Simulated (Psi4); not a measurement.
**CCSD/6-311+G(d,p) run of AlF3 (SMILES F[Al](F)F)**

What is the energy change on altering one bond length of AlF3 at CCSD/6-311+G**? 

Program for the calculation: Psi4 1.11.

### Step 1. The molecule

AlF3 has 4 atoms, charge 0, and is taken as a singlet. SMILES: `F[Al](F)F`. The shape is that of a PBE0-D4/def2-TZVP optimisation.

Bond lengths: F1–Al2 1.629 Å, Al2–F3 1.629 Å, Al2–F4 1.629 Å. Angles: F1–Al2–F3 120.0°, F1–Al2–F4 120.0°, F3–Al2–F4 120.0°.

### Step 2. The energy at CCSD/6-311+G(d,p)

Contents of alf3.xyz:

```xyz
4
AlF3
F      0.859410    -0.722590     1.180170
Al     0.000000    -0.000010     0.000000
F     -1.440740    -0.612530    -0.450110
F      0.581330     1.335130    -0.730040
```

Contents of run.py:

```python
import numpy as np
from ase.calculators.psi4 import Psi4
from ase.io import read

mol = read('alf3.xyz')
calc = Psi4(atoms=mol, method='ccsd', basis='6-311+G**', memory='2200MB', num_threads=1, charge=0, multiplicity=1, label='calc')
calc.psi4.set_options({'puream': True, 'e_convergence': 1e-09, 'd_convergence': 1e-08, 'scf_type': 'pk', 'num_frozen_docc': 8})
mol.calc = calc

print(f'energy: {mol.get_potential_energy():.6f} eV')
```

Started as:

```
$ python run.py
```

calc.dat, shortened:

```text
[...]
  Running in c1 symmetry.
[...]
  Nuclear repulsion =  159.600526153884999
[...]
  Multiplicity = 1
[...]
  Nalpha       = 20
  Nbeta        = 20
[...]
    Number of basis functions: 96
[...]
   @RHF iter   1:  -540.42166835216187   -1.33842e+00   6.77776e-03 ADIIS/DIIS
[...]
   @RHF iter  10:  -540.55331240131295   -1.70530e-12   2.14910e-09 DIIS
[...]
    Orbital Energies [Eh]
    ---------------------
    Doubly Occupied:
       1A    -58.571416     2A    -26.293016     3A    -26.293015
       4A    -26.293007     5A     -4.980423     6A     -3.298382
       7A     -3.297934     8A     -3.297934     9A     -1.589170
      10A     -1.576577    11A     -1.576576    12A     -0.741038
      13A     -0.698626    14A     -0.698625    15A     -0.673524
      16A     -0.665352    17A     -0.665352    18A     -0.654989
      19A     -0.654988    20A     -0.638081
[...]
  @RHF Final Energy:  -540.55331240131295
   => Energetics <=
    Nuclear Repulsion Energy =            159.6005261538849993
    One-Electron Energy =               -1073.9916296406861420
    Two-Electron Energy =                 373.8377910854881634
    Total Energy =                       -540.5533124013129509
[...]
 Multipole Moments:
 ------------------------------------------------------------------------------------
     Multipole            Electronic (a.u.)      Nuclear  (a.u.)        Total (a.u.)
 ------------------------------------------------------------------------------------
 L = 1.  Multiply by 2.5417464519 to convert [e a0] to [Debye]
 Dipole X            :         -0.0000003           -0.0000000           -0.0000003
 Dipole Y            :         -0.0000456           -0.0000037           -0.0000493
 Dipole Z            :         -0.0000227           -0.0000019           -0.0000245
 Magnitude           :                                                    0.0000551
[...]
      * MP2 total energy                      = -541.239302288905606
[...]
      * CCSD total energy                     = -541.235301329474282
```

The script printed:

```text
energy: -14727.762714 eV
```

It took 88 s on 1 thread of Intel Xeon at 2.50GHz (Skylake/Cascade Lake), shared host; peak memory 0.72 GiB.

### Step 3. The distorted shape

Contents of job.json:

```json
{
 "schema_name": "qcschema_input",
 "schema_version": 1,
 "molecule": {
  "schema_name": "qcschema_molecule",
  "schema_version": 2,
  "symbols": ["F", "Al", "F", "F"],
  "geometry": [2.98528351, -0.78677802, 2.65546961, 1.36123398, 0.57870028, 0.42527153, -2.72260402, -1.15751394, -0.85058463, 2.45978847, 3.10174922, -0.95430413],
  "molecular_charge": 0,
  "molecular_multiplicity": 1,
  "fix_symmetry": "c1",
  "fix_com": true,
  "fix_orientation": true
 },
 "driver": "energy",
 "model": {
  "method": "ccsd",
  "basis": "6-311+G**"
 },
 "keywords": {
  "reference": "rhf",
  "puream": true,
  "e_convergence": 1e-09,
  "d_convergence": 1e-08,
  "scf_type": "pk",
  "num_frozen_docc": 8
 }
}
```

Started as:

```
$ psi4 --qcschema job.json -n 1 --memory 2200MB
```

stdout, shortened:

```text
[...]
  Running in c1 symmetry.
[...]
  Nuclear repulsion =  140.694585762327875
[...]
  Multiplicity = 1
[...]
  Nalpha       = 20
  Nbeta        = 20
[...]
    Number of basis functions: 96
[...]
   @RHF iter   1:  -540.23584003573296   -1.46458e+00   7.40912e-03 DIIS/ADIIS
[...]
   @RHF iter  12:  -540.42035108095592   -2.27374e-13   2.17084e-09 DIIS
[...]
    Orbital Energies [Eh]
    ---------------------
    Doubly Occupied:
       1A    -58.672848     2A    -26.337577     3A    -26.337571
       4A    -26.201828     5A     -5.071096     6A     -3.389989
       7A     -3.389385     8A     -3.386785     9A     -1.626998
      10A     -1.618409    11A     -1.429294    12A     -0.769247
      13A     -0.731915    14A     -0.713203    15A     -0.708232
      16A     -0.695445    17A     -0.688946    18A     -0.536773
      19A     -0.536734    20A     -0.521328
[...]
  @RHF Final Energy:  -540.42035108095592
   => Energetics <=
    Nuclear Repulsion Energy =            140.6945857623278755
    One-Electron Energy =               -1035.5026681002798341
    Two-Electron Energy =                 354.3877312569960054
    Total Energy =                       -540.4203510809559248
[...]
 Multipole Moments:
 ------------------------------------------------------------------------------------
     Multipole            Electronic (a.u.)      Nuclear  (a.u.)        Total (a.u.)
 ------------------------------------------------------------------------------------
 L = 1.  Multiply by 2.5417464519 to convert [e a0] to [Debye]
 Dipole X            :        -40.9152263           42.1982534            1.2830270
 Dipole Y            :        -17.3947952           17.9402190            0.5454238
 Dipole Z            :        -12.7829432           13.1837575            0.4008144
 Magnitude           :                                                    1.4506197
[...]
      * MP2 total energy                      = -541.126073047938917
[...]
      * CCSD total energy                     = -541.117292262731553
[...]
```

The result, in JSON:

```text
{
 "driver": "energy",
 "model": {
  "method": "ccsd",
  "basis": "6-311+G**"
 },
 "success": true,
 "return_result": -541.1172922627316,
 "properties": {
  "calcinfo_nbasis": 96,
  "calcinfo_nmo": 96,
  "calcinfo_nalpha": 20,
  "calcinfo_nbeta": 20,
  "calcinfo_natom": 4,
  "nuclear_repulsion_energy": 140.69458576232788,
  "return_energy": -541.1172922627316,
  "scf_one_electron_energy": -1035.5026681002798,
  "scf_two_electron_energy": 354.387731256996,
  "scf_dipole_moment": [1.2830270484733433, 0.5454237760423339, 0.40081436146737204],
  "scf_total_energy": -540.4203510809559,
  "scf_iterations": 12,
  "mp2_same_spin_correlation_energy": -0.19414648299098958,
  "mp2_opposite_spin_correlation_energy": -0.5115754839956628,
  "mp2_singles_energy": -1.649916175296905e-27,
  "mp2_doubles_energy": -0.7057219669866523,
  "mp2_correlation_energy": -0.7057219669866523,
  "mp2_total_energy": -541.1260730479389,
  "ccsd_same_spin_correlation_energy": -0.16556254018760408,
  "ccsd_opposite_spin_correlation_energy": -0.5313786415916215,
  "ccsd_singles_energy": 0.0,
  "ccsd_doubles_energy": -0.6969411817792256,
  "ccsd_correlation_energy": -0.6969411817792253,
  "ccsd_total_energy": -541.1172922627316,
  "ccsd_iterations": 17
 }
}
```

It took 1.7 min on 1 thread of Intel Xeon at 2.50GHz (Skylake/Cascade Lake), shared host; peak memory 0.71 GiB.

### Step 4. Summary of results

Level: CCSD/6-311+G**, 8 core orbitals frozen.

```
                                                          quantity          value
                                         first shape: total energy  -541.23530 Eh
                  first shape: HOMO energy (Hartree–Fock orbitals)      -17.36 eV
                  first shape: LUMO energy (Hartree–Fock orbitals)        0.61 eV
                first shape: HOMO–LUMO gap (Hartree–Fock orbitals)       17.97 eV
          first shape: correlation energy (8 core orbitals frozen)     -682.0 mEh
                                        first shape: T1 diagnostic          0.014
                                     distorted shape: total energy  -541.11729 Eh
              distorted shape: HOMO energy (Hartree–Fock orbitals)      -14.19 eV
              distorted shape: LUMO energy (Hartree–Fock orbitals)       -1.00 eV
            distorted shape: HOMO–LUMO gap (Hartree–Fock orbitals)       13.19 eV
      distorted shape: correlation energy (8 core orbitals frozen)     -696.9 mEh
                                    distorted shape: T1 diagnostic          0.022
energy change with the Al2–F3 bond stretched from 1.629 to 2.443 Å       3.211 eV
```

In words: With the Al2–F3 bond stretched from 1.629 to 2.443 Å the energy rises by 3.21 eV (74 kcal/mol). The first shape isn't relaxed at this level, so the change isn't measured from a minimum. The T1 diagnostic (distorted shape) of 0.022 is above the customary mark for such species, so a single reference may not serve.
